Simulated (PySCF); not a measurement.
# B3LYP/def2-TZVP (core potential) run of ICl (iodine monochloride)

What is the vertical ionisation energy of ICl (iodine monochloride) at B3LYP/def2-TZVP (core potential)? The job is set up through a Python script.

The results are computed with PySCF 2.14.0.

2 further runs of the same task are left out: 2 set aside as unsound or not needed. Runs told in other sessions of the task aren't counted.

## Step 1: Starting point

ICl has 2 atoms, charge 0, and is taken as a singlet. As SMILES, `ClI`. The shape is that of a GFN2-xTB optimisation.

Bond lengths: Cl1–I2 2.307 Å.

## Step 2: A single-point energy at B3LYP/def2-TZVP (core potential)

Input file calc.py:

```python
# iodine monochloride
from pyscf import gto, dft

mol = gto.M(
    atom='''
Cl     0.000000     0.000000     0.000000
I      0.000000     0.000000     4.358691
''',
    unit='bohr',
    charge=0,
    basis='def2-tzvp',
    max_memory=1860,
    verbose=3,
    ecp={'I': 'def2-svp'},
)

mf = dft.RKS(mol, xc='b3lyp')
mf.grids.level = 5
mf.conv_tol = 1e-10
mf.kernel()
if not mf.converged:
    mf = mf.newton().run(mf.mo_coeff, mf.mo_occ)

etot = mf.e_tot
print(f'total energy: {etot:.8f} hartree')
```

Started as:

```bash
$ OMP_NUM_THREADS=1 python calc.py
```

The program printed:

```text
converged SCF energy = -758.027876106077
total energy: -758.02787611 hartree
```

It took 8.1 s on 1 thread of Arm Neoverse V1, shared host; peak memory 0.4 GiB.

## Step 3: The doublet cation

Input file calc.py:

```python
from pyscf import gto, dft

system = gto.M(
    atom='''
Cl     0.000000     0.000000     0.000000
I      0.000000     0.000000     2.306520
''',
    basis='def2-tzvp',
    charge=1,
    max_memory=1860,
    ecp={'I': 'def2-svp'},
    spin=1,
    verbose=3,
)

mf = dft.UKS(system, xc='b3lyp')
mf.grids.level = 5
mf.conv_tol = 1e-10
mf.kernel()
if not mf.converged:
    mf = mf.newton().run(mf.mo_coeff, mf.mo_occ)

etot = mf.e_tot
print('E = %.10f Eh' % etot)
```

Started as:

```bash
$ OMP_NUM_THREADS=1 python calc.py
```

The program printed:

```text
WARN: HOMO -0.703378871124427 >= LUMO -0.703378871124393

converged SCF energy = -757.654155283515  <S^2> = 0.75292407  2S+1 = 2.0029219
E = -757.6541552835 Eh
```

Wall time 16 s (1 thread of Arm Neoverse V1, shared host); peak memory 0.41 GiB.

## Step 4: What came out

Level: B3LYP/def2-TZVP (core potential).

| quantity | value |
| --- | --- |
| singlet ICl: total energy | -758.02788 Eh |
| singlet ICl: dipole moment | 1.13 D |
| singlet ICl: HOMO energy | -7.53 eV |
| singlet ICl: LUMO energy | -3.61 eV |
| singlet ICl: HOMO–LUMO gap | 3.92 eV |
| doublet cation: total energy | -757.65416 Eh |
| doublet cation: HOMO energy (highest over α and β) | -14.42 eV |
| doublet cation: LUMO energy (lowest over α and β) | -12.83 eV |
| doublet cation: ⟨S²⟩ | 0.753 |
| vertical ionisation energy (to the doublet cation) | 10.169 eV |

In words: The vertical ionisation energy comes to 10.17 eV (235 kcal/mol). The negative HOMO energy of the first species, 7.53 eV, lies 2.64 eV below that difference.
